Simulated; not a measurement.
# A two-dimensional sheet of ZnO of the honeycomb type: buckling against lattice constant, part 3 of 3

A grid of calculations on a two-dimensional sheet of ZnO of the honeycomb type (2 atoms in the cell), to see where the energy is lowest and how it rises around there.

DFT LDA, scalar-relativistic, plane waves, PAW.

## 12. Point (3.078 Å, 0.143 Å)

File input.yaml:

```yaml
crystal:
  lattice:
    - [3.078, 0.0, 0.0]
    - [-1.539, 2.6656261928, 0.0]
    - [0.0, 0.0, 28.0]
  atoms:
    - { symbol: Zn, position: [0.3333333333, 0.6666666667, 0.5025535714] }
    - { symbol: O, position: [0.6666666667, 0.3333333333, 0.4974464286] }
  periodic: [true, true, false]
basis:
  ecutwfc: 420
kpoints:
  mp_grid: { grid: [12, 12, 1] }
hamiltonian:
  xc: lda
  pseudopotentials: { kind: paw, paw: { folder: soft_1 } }
scf:
  occupations: { method: gaussian, width: 0.02 }
output:
  forces: true
  stress: true
  eigenvalues: true
```

On the command line:

```
$ dft run input.yaml --threads 1 --pin off --max-ram 3072MiB --backend cpu --events-out ev --progress --plain --runs-dir out
```

The log of the run (excerpt; [...] marks lines left out):

```text
[...]
SCF converged after 10 iterations
Free energy (F): -3801.092421 eV
[...]
E sigma→0 (E₀):  -3801.092421 eV
Fermi energy:    -4.127101 eV
[...]
--- Forces (eV/Å), atoms counted from 1 ---
  atom   1  Zn    -0.00000000    -0.00000000    -0.25182868
  atom   2  O      0.00000000     0.00000000     0.25187217
[...]
--- 2D stress c σ (N/m, compression-positive) ---
        7.530282      -0.000000       0.000000
        0.000000       7.530282       0.000000
        0.000000       0.000000       0.000000
  P = ½ c Tr σ = 7.5303 N/m
--- Band table (eV; the first three rows and the last of 19) ---
  k-point 0: bands = ["-23.6425", "-12.3572", "-12.3572", "-10.3494", "-10.2179", "-10.2179", "-8.7312", "-4.8898", "-4.8898", "-3.3645", "-0.8736 (-0.8744°)", "-0.2269", "0.3213"]
[...]
  ° read free of the cell's end (the report's vacuum.weakly_bound_levels)
```

It took 6.9 s on 1 thread of AMD EPYC 7R43 (Zen 3), shared host; peak memory 0.43 GiB.

From the log: gap on the mesh 1.53 eV; ionisation potential 4.43 eV (top face), 5.35 eV (bottom face); electron affinity 2.91 eV (top face), 3.82 eV (bottom face).

## 13. Grid point (3.160 Å, 0.714 Å)

File input.yaml:

```yaml
crystal:
  lattice:
    - [3.16, 0.0, 0.0]
    - [-1.58, 2.7366402759, 0.0]
    - [0.0, 0.0, 28.0]
  atoms:
    - { symbol: Zn, position: [0.3333333333, 0.6666666667, 0.51275] }
    - { symbol: O, position: [0.6666666667, 0.3333333333, 0.48725] }
  periodic: [true, true, false]
basis:
  ecutwfc: 420
kpoints:
  mp_grid: { grid: [12, 12, 1] }
hamiltonian:
  xc: lda
  pseudopotentials: { kind: paw, paw: { folder: soft_1 } }
scf:
  occupations: { method: gaussian, width: 0.02 }
output:
  forces: true
  stress: true
  eigenvalues: true
```

On the command line:

```
$ dft run input.yaml --threads 1 --pin off --max-ram 3072MiB --backend cpu --events-out ev --progress --plain --runs-dir out
```

The log of the run (excerpt; [...] marks lines left out):

```text
[...]
SCF converged after 11 iterations
Free energy (F): -3800.318054 eV
[...]
E sigma→0 (E₀):  -3800.318054 eV
Fermi energy:    -5.491721 eV
[...]
--- Forces (eV/Å), atoms counted from 1 ---
  atom   1  Zn    -0.00000000    -0.00000000    -2.99279405
  atom   2  O      0.00000000    -0.00000000     2.99257991
[...]
--- 2D stress c σ (N/m, compression-positive) ---
       -3.288015       0.000000       0.000000
[...]
        0.000000       0.000000       0.000000
  P = ½ c Tr σ = -3.2880 N/m
--- Band table (eV; the first three rows and the last of 19) ---
  k-point 0: bands = ["-22.8186", "-11.8438", "-11.8438", "-11.4989", "-10.9921", "-10.9921", "-9.0499", "-5.9427", "-5.9427", "-5.0410", "-2.1505 (-2.1621°)", "-1.5241", "-0.5603"]
[...]
  ° read free of the cell's end (the report's vacuum.weakly_bound_levels)
  °? not known for the slab's own: over its row's bound_up_to_ev there, or no deeper under its free states than its continued_xc_part_ev in size
```

Run time: 8.6 s. Hardware: 1 thread of AMD EPYC 7R43 (Zen 3), shared host; peak memory 0.41 GiB.

Read from this run: gap on the mesh 0.90 eV; ionisation potential 3.95 eV (top face), 7.93 eV (bottom face); electron affinity 3.05 eV (top face), 7.03 eV (bottom face).

## 14. The map

64 points were computed. Energies in meV/atom, from the lowest computed point:

```
buckling: height of Zn1 above O2 (Å) ↓, lattice constant a of the sheet (both vectors scaled alike) (Å) →  3.037  3.078  3.119  3.160  3.201  3.243  3.284  3.325
                                                                                                    1.000    927    947    973   1006   1043   1087   1134   1185
                                                                                                    0.857    657    666    685    712    746    787    833    884
                                                                                                    0.714    448    444    452    470    498    534    577    626
                                                                                                    0.571    302    282    277    284    303    333    371    417
                                                                                                    0.429    212    176    156    153    162    185    218    260
                                                                                                    0.286    165    113     81     67     69     85    112    151
                                                                                                    0.143    146     83     42     21     17     28     52     87
                                                                                                    0.000    141     75     31      7      0      9     32     67
```

On the same grid, band gap on the k-mesh (eV):

```
buckling: height of Zn1 above O2 (Å) ↓, lattice constant a of the sheet (both vectors scaled alike) (Å) →  3.037  3.078  3.119  3.160  3.201  3.243  3.284  3.325
                                                                                                    1.000   0.00   0.02   0.10   0.19   0.28   0.35   0.42   0.48
                                                                                                    0.857   0.31   0.41   0.50   0.58   0.66   0.72   0.78   0.83
                                                                                                    0.714   0.65   0.74   0.83   0.90   0.97   1.03   1.08   1.12
                                                                                                    0.571   0.90   1.00   1.08   1.15   1.21   1.26   1.30   1.33
                                                                                                    0.429   1.11   1.20   1.27   1.33   1.38   1.42   1.45   1.46
                                                                                                    0.286   1.30   1.38   1.44   1.49   1.52   1.54   1.55   1.55
                                                                                                    0.143   1.46   1.53   1.57   1.60   1.62   1.62   1.62   1.60
                                                                                                    0.000   1.54   1.59   1.62   1.65   1.66   1.65   1.64   1.62
```

## 15. Summary of results

This closing draws on all 3 parts.

| quantity | value |
| --- | --- |
| lowest point | (3.201 Å, 0.000 Å) |
| highest computed point | (3.325 Å, 1.000 Å), 1185 meV/atom above the lowest |
| lowest point against the relaxed sheet | +0.000 eV |
| band gap on the k-mesh (eV) | 0.00 at (3.037 Å, 1.000 Å) to 1.66 at (3.201 Å, 0.000 Å); 1.66 at the lowest point |
| time for all points | 9 min on 1 thread, shared host |

What this shows: The lowest computed point is at (3.201 Å, 0.000 Å). It lies on the edge of the map, which is a mirror line here (the flat or upright form). The highest computed point, (3.325 Å, 1.000 Å), lies 1185 meV/atom above the lowest. The gap on the mesh closes on part of the grid.

These are semilocal Kohn-Sham gaps, which aren't the measured quantity. Such gaps usually fall short of the measured ones.
